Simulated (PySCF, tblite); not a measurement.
**C6H11BGeO: geometry, infrared bands and NMR shifts**

Aim: predict the infrared bands and NMR shifts of C6H11BGeO (`COC1=CC=[C](C)[GeH2][BH]1`).

Computed with tblite 0.8.0 and PySCF 2.14.0, with density-fitted response routines of our own, on a single molecule in the gas phase. Atoms count from 0, in the outputs and in this text.

**1. The molecule as given**

20 atoms, charge 0, multiplicity 1; geometry from: force field or distance geometry start.

Bonds of the start (Å): C0–O1 1.40, O1–C2 1.40, C2–C3 1.28, C3–C4 1.43, C4–C5 1.31, C5–C6 1.45, C5–Ge7 1.93, Ge7–B8 2.04, B8–C2 1.56, C0–H9 1.12, C0–H10 1.11, C0–H11 1.13, C3–H12 1.11, C4–H13 1.11, C6–H14 1.12, C6–H15 1.13, C6–H16 1.10, Ge7–H17 1.54, Ge7–H18 1.53, B8–H19 1.20.

**2. Relaxing the molecule with GFN2-xTB**

What the job is given:

```
{"job": {"kind": "relax", "xc": "GFN2-xTB", "basis": "xTB"}, "charge": 0, "multiplicity": 1}
C      3.489800    -0.074300    -0.801700
O      2.563700     0.823600    -0.263300
C      1.194000     0.586800    -0.105300
C      0.776300    -0.615700    -0.222400
C     -0.561900    -1.100300    -0.096700
C     -1.654200    -0.410700     0.125100
C     -2.924400    -1.104500     0.194200
Ge    -1.647800     1.493800     0.410300
B      0.346900     1.869100     0.160800
H      4.493900     0.417200    -0.763900
H      3.243800    -0.444700    -1.816300
H      3.603300    -0.956300    -0.106600
H      1.555600    -1.391900    -0.404000
H     -0.709600    -2.189600    -0.234200
H     -3.180600    -1.523100    -0.811800
H     -3.740100    -0.347900     0.410500
H     -3.009800    -1.917600     0.923700
H     -1.984400     1.725000     1.898900
H     -2.527200     2.266700    -0.568500
H      0.667500     2.904900    -0.341600
```

Started as:

```
> OMP_NUM_THREADS=1 python probes_run.py task.json out
```

The driver reads the jobs from task.json and runs them one after another.

The log of the run:

```text
step      E/eV     max force
  0    -695.88561    5.171
  1    -696.24847    3.359
  2    -696.44474    1.189
  3    -696.56133    1.011
  4    -696.62279    0.837
  5    -696.68964    0.513
  6    -696.71598    0.363
  7    -696.74164    0.398
  8    -696.75518    0.301
  9    -696.76364    0.193
 10    -696.76850    0.149
 11    -696.77281    0.152
 12    -696.77669    0.140
 13    -696.77980    0.142
 14    -696.78218    0.117
 15    -696.78438    0.116
 16    -696.78674    0.139
 17    -696.78928    0.122
 18    -696.79197    0.129
 19    -696.79488    0.137
 20    -696.79803    0.143
 21    -696.80126    0.160
 22    -696.80436    0.127
 23    -696.80717    0.112
 24    -696.80958    0.101
 25    -696.81162    0.092
 26    -696.81328    0.088
 27    -696.81457    0.081
 28    -696.81557    0.073
 29    -696.81634    0.059
 30    -696.81695    0.071
 31    -696.81754    0.066
 32    -696.81816    0.058
 33    -696.81876    0.061
 34    -696.81928    0.048
 35    -696.81971    0.048
 36    -696.82014    0.049
 37    -696.82060    0.051
 38    -696.82104    0.043
 39    -696.82142    0.052
 40    -696.82176    0.058
 41    -696.82213    0.056
 42    -696.82257    0.062
 43    -696.82296    0.049
 44    -696.82324    0.034
 45    -696.82345    0.036
 46    -696.82364    0.041
 47    -696.82382    0.035
 48    -696.82396    0.024
 49    -696.82406    0.022
 50    -696.82415    0.029
 51    -696.82428    0.038
 52    -696.82438    0.029
 53    -696.82444    0.020
 54    -696.82448    0.017
 55    -696.82452    0.022
 56    -696.82457    0.031
 57    -696.82462    0.028
 58    -696.82468    0.018
 59    -696.82473    0.019
 60    -696.82481    0.032
 61    -696.82494    0.043
 62    -696.82512    0.042
 63    -696.82531    0.035
 64    -696.82549    0.032
 65    -696.82564    0.040
 66    -696.82580    0.052
 67    -696.82595    0.043
 68    -696.82608    0.024
 69    -696.82618    0.024
 70    -696.82627    0.027
 71    -696.82637    0.032
 72    -696.82649    0.023
 73    -696.82663    0.029
 74    -696.82682    0.034
 75    -696.82708    0.053
 76    -696.82742    0.057
 77    -696.82776    0.036
 78    -696.82804    0.039
 79    -696.82831    0.042
 80    -696.82836    0.085
 81    -696.82891    0.066
 82    -696.82930    0.044
 83    -696.83040    0.106
 84    -696.83091    0.061
 85    -696.83152    0.053
 86    -696.82790    0.370
 87    -696.83314    0.069
 88    -696.83373    0.051
 89    -696.83292    0.232
 90    -696.83458    0.033
 91    -696.83485    0.042
 92    -696.83522    0.081
 93    -696.83543    0.062
 94    -696.83620    0.040
 95    -696.83687    0.049
 96    -696.83719    0.186
 97    -696.83900    0.127
 98    -696.83992    0.065
 99    -696.83854    0.272
100    -696.84145    0.051
101    -696.84214    0.051
102    -696.84379    0.114
103    -696.84428    0.057
104    -696.84482    0.028
105    -696.84544    0.036
106    -696.84584    0.040
107    -696.84607    0.036
108    -696.84642    0.032
109    -696.84678    0.047
110    -696.84742    0.079
111    -696.84851    0.110
112    -696.84934    0.149
113    -696.85110    0.081
114    -696.85220    0.070
115    -696.85307    0.072
116    -696.85413    0.060
117    -696.85486    0.050
118    -696.85530    0.049
119    -696.85574    0.040
120    -696.85610    0.044
121    -696.85637    0.040
122    -696.85657    0.028
123    -696.85680    0.025
124    -696.85703    0.034
125    -696.85726    0.037
126    -696.85744    0.027
127    -696.85757    0.022
128    -696.85769    0.021
129    -696.85780    0.020
130    -696.85791    0.021
131    -696.85799    0.020
132    -696.85806    0.019
133    -696.85813    0.017
134    -696.85821    0.016
135    -696.85828    0.016
136    -696.85832    0.012
137    -696.85834    0.013
138    -696.85837    0.013
139    -696.85840    0.014
140    -696.85843    0.012
141    -696.85846    0.012
142    -696.85849    0.011
143    -696.85851    0.009
```

Along the way: (not every step is listed)

```csv
step,energy from step 0 (eV),largest force (eV/Å)
0,0.0000,5.1711
1,-0.3629,3.3591
2,-0.5591,1.1894
3,-0.6757,1.0115
4,-0.7372,0.8374
5,-0.8040,0.5132
6,-0.8304,0.3632
7,-0.8560,0.3980
8,-0.8696,0.3010
21,-0.9156,0.1601
34,-0.9337,0.0482
47,-0.9382,0.0348
60,-0.9392,0.0317
73,-0.9410,0.0287
86,-0.9423,0.3703
99,-0.9529,0.2724
112,-0.9637,0.1493
125,-0.9716,0.0372
138,-0.9728,0.0129
139,-0.9728,0.0137
140,-0.9728,0.0117
141,-0.9728,0.0123
142,-0.9729,0.0106
143,-0.9729,0.0088
```

Distances of close pairs at the start and the end, largest changes first:

```csv
bond,before (Å),after (Å),change (Å)
C2–C3,1.278,1.367,+0.089
Ge7–B8,2.045,1.996,-0.049
C5–C6,1.449,1.493,+0.044
C6–H15,1.133,1.090,-0.043
Ge7–H17,1.544,1.508,-0.036
C4–C5,1.311,1.345,+0.034
C0–H11,1.129,1.096,-0.033
C5–Ge7,1.926,1.958,+0.033
```

The next job starts from the end point, and lists it.

**3. Infrared spectrum with GFN2-xTB**

What the job is given:

```
{"job": {"kind": "ir", "xc": "GFN2-xTB", "basis": "xTB"}, "charge": 0, "multiplicity": 1}
C      3.505930    -0.083926    -0.706216
O      2.584056     0.943312    -0.445957
C      1.249078     0.653504    -0.250891
C      0.786097    -0.632775    -0.277395
C     -0.552683    -1.127623    -0.103851
C     -1.679535    -0.427545     0.118297
C     -2.993292    -1.120798     0.266133
Ge    -1.556937     1.523210     0.240187
B      0.388274     1.894087    -0.006686
H      4.464843     0.413410    -0.846725
H      3.251391    -0.637058    -1.617349
H      3.584652    -0.784472     0.132941
H      1.501358    -1.428377    -0.452196
H     -0.625090    -2.211369    -0.168511
H     -3.689610    -0.753834    -0.488131
H     -3.426643    -0.889028     1.239212
H     -2.901825    -2.202000     0.167664
H     -2.241907     1.888805     1.532943
H     -2.550974     2.049663    -0.764063
H      0.897670     2.943494     0.017863
```

The log of the run:

```text
mode    cm-1     km/mol
  1      68.4      0.93
  2      79.1      0.08
  3     112.8      0.84
  4     139.6      6.70
  5     207.4      0.66
  6     238.7      3.52
  7     244.9      1.06
  8     252.5      1.57
  9     282.3      4.70
 10     310.1      4.99
 11     312.8     19.41
 12     371.3      0.02
 13     397.5      0.18
 14     464.0      8.28
 15     516.6      5.75
 16     608.9      8.89
 17     615.7     27.76
 18     652.0     10.20
 19     694.7     25.44
 20     721.7     73.20
 21     830.9      7.82
 22     831.7     38.30
 23     868.6    141.20
 24     899.0      0.13
 25     947.9     51.20
 26     990.8     18.05
 27    1011.9      4.05
 28    1070.4     80.72
 29    1115.5      2.41
 30    1127.1     18.24
 31    1148.3      3.81
 32    1184.3    335.94
 33    1199.1      4.85
 34    1331.8     12.11
 35    1371.9     18.21
 36    1396.0      7.97
 37    1399.8      0.35
 38    1467.9      7.98
 39    1476.1      4.82
 40    1476.2      4.28
 41    1488.8      7.69
 42    1524.0     55.16
 43    1620.4     49.78
 44    1932.4    361.48
 45    1975.1    516.54
 46    2675.9    124.51
 47    2913.6     46.52
 48    2929.8     30.94
 49    2981.3     57.03
 50    2983.7     24.22
 51    3000.6     29.20
 52    3003.3     48.07
 53    3020.1     20.86
 54    3047.9     53.66
```

Which atoms move in the most intense modes:

```csv
cm⁻¹,km/mol,atoms
722,73.2,"C4 31 %, C3 21 %, O1 15 %, C6 12 %"
869,141.2,"H17 46 %, H18 45 %"
1070,80.7,"O1 35 %, C0 26 %, B8 15 %"
1184,335.9,"C2 43 %, O1 21 %, B8 11 %"
1932,361.5,"H17 50 %, H18 49 %"
1975,516.5,"H18 50 %, H17 49 %"
2676,124.5,H19 92 %
2981,57.0,H13 91 %
```

**4. Shielding tensors: PBE0/pcSseg-1**

Settings changed since step 3:

```diff
@@ -1,2 +1,2 @@
-{"job": {"kind": "ir", "xc": "GFN2-xTB", "basis": "xTB"}, "charge": 0, "multiplicity": 1}
+{"job": {"kind": "nmr", "xc": "PBE0", "basis": "pcSseg-1"}, "charge": 0, "multiplicity": 1}
 C      3.505930    -0.083926    -0.706216
```

Level: GIAO PBE0/pcSseg-1 NMR shielding, non-relativistic, gas phase.

The log of the run:

```text
coarse grid: 76048 points
cycle   1  E = -2411.2452500816  dE =  5.569e-01  |g| = 9.867e-01  |ddm| = 4.268e+00
cycle   2  E = -2411.1678831632  dE =  7.737e-02  |g| = 1.138e+00  |ddm| = 1.481e+00
cycle   3  E = -2411.3321933968  dE = -1.643e-01  |g| = 2.670e-01  |ddm| = 1.063e+00
cycle   4  E = -2411.3446820764  dE = -1.249e-02  |g| = 9.167e-02  |ddm| = 2.824e-01
cycle   5  E = -2411.3462812083  dE = -1.599e-03  |g| = 3.009e-02  |ddm| = 1.144e-01
cycle   6  E = -2411.3465523520  dE = -2.711e-04  |g| = 7.728e-03  |ddm| = 3.809e-02
cycle   7  E = -2411.3465648545  dE = -1.250e-05  |g| = 2.591e-03  |ddm| = 9.108e-03
cycle   8  E = -2411.3465665700  dE = -1.716e-06  |g| = 8.685e-04  |ddm| = 3.435e-03
final grid: 161800 points
cycle   9  E = -2411.3466062263  dE =  3.709e-07  |g| = 1.550e-03  |ddm| = 3.034e-03
cycle  10  E = -2411.3466045348  dE =  1.691e-06  |g| = 2.961e-03  |ddm| = 4.097e-03
cycle  11  E = -2411.3466068367  dE = -2.302e-06  |g| = 1.516e-04  |ddm| = 2.815e-03
cycle  12  E = -2411.3466068418  dE = -5.102e-09  |g| = 2.631e-05  |ddm| = 1.493e-04
cycle  13  E = -2411.3466068420  dE = -1.673e-10  |g| = 1.481e-05  |ddm| = 4.599e-05
converged SCF energy = -2411.3466068420

GIAO shielding tensors (ppm)
atom      isotropic    diamagn.    paramagn.     s11        s22        s33       span
  0 C      132.198     244.307    -112.109    104.109    117.579    174.906     70.797
  1 O      211.941     396.590    -184.649    110.241    241.100    284.482    174.241
  2 C        9.987     255.807    -245.820    -87.334      6.296    110.999    198.332
  3 C       52.785     258.675    -205.891    -35.473     32.799    161.028    196.502
  4 C       45.794     254.525    -208.731    -64.472     70.479    131.376    195.848
  5 C       18.934     266.044    -247.110    -97.138    -25.229    179.169    276.307
  6 C      154.808     246.300     -91.492    138.923    139.984    185.517     46.594
  7 Ge    1627.790    2757.023   -1129.233   1556.609   1566.731   1760.029    203.420
  8 B       16.181     190.927    -174.746    -78.614     -5.158    132.315    210.929
  9 H       27.446      26.577       0.869     23.222     26.255     32.860      9.638
 10 H       28.243      29.132      -0.888     25.145     25.918     33.667      8.523
 11 H       28.209      29.266      -1.057     25.078     25.820     33.728      8.650
 12 H       25.404      35.049      -9.645     22.511     23.280     30.421      7.909
 13 H       24.734      33.929      -9.195     22.340     23.230     28.632      6.292
 14 H       29.210      28.458       0.752     24.774     28.487     34.368      9.594
 15 H       29.178      28.618       0.560     24.755     28.452     34.327      9.573
 16 H       29.601      29.664      -0.062     25.840     28.104     34.860      9.020
 17 H       27.875      29.980      -2.104     21.054     23.194     39.378     18.325
 18 H       27.867      29.934      -2.067     21.108     23.128     39.365     18.257
 19 H       23.295      30.175      -6.880     15.810     25.268     28.808     12.998
```

Run time: 62 s. Hardware: 1 thread of Arm Neoverse V2, shared host; peak memory 1.2 GiB.

Shifts follow as δ = σ(reference) − σ, with reference shieldings (ppm) from runs at the same level and on the same kind of geometry: 1H TMS 31.72, 13C TMS 186.9, 17O H2O 336.1, 11B BF3·OEt2 100.1, 73Ge GeMe4 1331. The references are single molecules in the gas phase, so shifts against H2O, NH3, PH3, H3PO4 or CFCl3 are not on the usual liquid scales and can be off by tens of ppm. Atoms listed in one row are averaged.

```csv
atoms,environment,σ (ppm),δ (ppm)
C2,alkene carbon bearing oxygen,10.0,176.9
C5,fully substituted alkene carbon,18.9,168.0
C4,alkene CH,45.8,141.1
C3,β carbon of an enol-ether or enamine type C=C,52.8,134.1
C0,methyl carbon bonded to O,132.2,54.7
C6,allylic methyl carbon,154.8,32.1
H19,"hydrogen on a boron bonded to C, Ge, in a 6-membered ring",23.30,8.42
H13,hydrogen on an alkene CH,24.73,6.98
H12,hydrogen on a β carbon of an enol-ether or enamine type C=C,25.40,6.31
"H17, H18","hydrogen on a germanium bonded to C, B, in a 6-membered ring",27.87,3.85
"H9, H10, H11",hydrogen on a methyl carbon bonded to O,27.97,3.75
"H14, H15, H16",hydrogen on an allylic methyl carbon,29.33,2.39
O1,ether oxygen,211.9,124.1
Ge7,"germanium bonded to C, B, 2 H, in a 6-membered ring",1628,-297
B8,"boron bonded to C, Ge, H, in a 6-membered ring",16.2,83.9
```

Charges from the same density, by scheme (e):

```csv
atoms,Mulliken,IAO,Hirshfeld,ESP fit
C0,-0.04,-0.21,-0.04,-0.08
O1,-0.51,-0.33,-0.11,-0.34
C2,0.09,0.07,-0.01,0.21
C3,-0.20,-0.16,-0.05,-0.15
C4,-0.03,-0.17,-0.07,-0.38
C5,-0.57,-0.18,-0.06,0.16
C6,-0.16,-0.41,-0.12,-0.48
Ge7,0.30,0.46,0.24,0.10
B8,0.20,-0.12,0.06,0.10
```

Mayer bond orders: C0–O1 0.92, O1–C2 0.90, C2–C3 1.55, C3–C4 1.25, C4–C5 1.70, C5–C6 1.08, C5–Ge7 0.81, Ge7–B8 0.95, B8–C2 1.07.

Ring of atoms C2, C3, C4, C5, Ge7, B8: NICS(0) 3.5, NICS(1) -0.1, NICS(1)zz 5.7 ppm (means of both faces).

The fields below are evaluated on a grid from the run's orbitals.

Frontier orbitals at PBE0/pcSseg-1, with the share of their density that lies nearest to each atom:

```csv
orbital,energy (eV),lies on
HOMO,-6.13,"C2, C5 about 19 % each; O1 18 %; C3, C4 about 12 % each"
LUMO,-2.63,B8 37 %; C3 15 %; C5 11 %
```

ELF in a plane through or near 14 of the atoms.

Ten even steps from ' ' (0.00) to '@' (1.00):
```
                                                        
                                                        
                      ==--                              
                  ::@@@@@@**                            
                  ==@@@@@@%%::::......                  
                    ##@@@@####**::::--..                
              --++..  ++====@@--**==::::                
        ..    ++@@**::%%**--%%::**++....                
      **@@%%..====--##==##==::----====                  
      @@@@@@%%==%%**++--##--  ::####**..::..            
      @@@@@@++**++..::%%++++--++----%%++++++..          
      --**++--==++  ::**++##==::%%++@@**--++..          
            ::==::  @@@@##++--..++..==##**--            
                  ::@@@@==..@@@@%%  **@@@@##            
                    ++##    @@@@@@  ==@@@@%%            
                            %%@@**    ****..            
                                                        
                                                        
                                                        
                                                        
```
The map spans 14.3 Å across and 11.0 Å up, centred on the molecule. Atoms in the plane (x, y in Å): C0 (-3.5, -0.4), O1 (-2.7, 0.7), C2 (-1.3, 0.6), C3 (-0.8, -0.7), C4 (0.6, -1.1), C5 (1.7, -0.3), C6 (3.1, -0.9), Ge7 (1.5, 1.6), B8 (-0.5, 1.9), H9 (-4.5, 0.1), H12 (-1.4, -1.5), H13 (0.8, -2.2), H16 (3.1, -2.0), H19 (-1.1, 2.9).

On the surface of density 0.002 e/bohr³ the electrostatic potential runs from -1.35 V near O1 to 0.93 V near H12.

**5. Summary of results**

| quantity | value |
| --- | --- |
| strongest single infrared mode (GFN2-xTB) | 1975 cm⁻¹, 517 km/mol |
| zero-point energy (GFN2-xTB) | 93.7 kcal/mol |
| 13C shifts against TMS (PBE0/pcSseg-1) | 176.9, 168.0, 141.1, 134.1, 54.7, 32.1 ppm |
| 1H shifts against TMS (PBE0/pcSseg-1, means over atoms taken as alike) | 8.42, 6.98, 6.31, 3.85, 3.75, 2.39 ppm |
| 17O shifts against H2O (PBE0/pcSseg-1) | 124.1 ppm |
| 73Ge shifts against GeMe4 (PBE0/pcSseg-1) | -297 ppm |
| 11B shifts against BF3·OEt2 (PBE0/pcSseg-1) | 83.9 ppm |
| surface potential, least and greatest | -1.35 V and 0.93 V |

**Reading.** Relaxing lowered the energy by 0.973 eV in 143 steps; the close pair that moved most is C2–C3, from 1.278 to 1.367 Å. All 54 modes are real, so the xTB geometry is a minimum. The strongest single mode, at 1975 cm⁻¹, moves mainly H18 and H17. GFN2-xTB is a fitted tight-binding method: band positions and strengths are rough. Its intensities can rank the bands wrongly. At PBE0/pcSseg-1: The widest tensor belongs to C5: span 276 ppm, with a paramagnetic part of -247 ppm. At PBE0/pcSseg-1, counted by nearest atom on the grid, the HOMO lies on C2, C5 about 19 % each; O1 18 %, the LUMO on B8 37 %; C3 15 %. Spin-orbit coupling is left out, which matters for shieldings and couplings at and beside the heavy atoms.
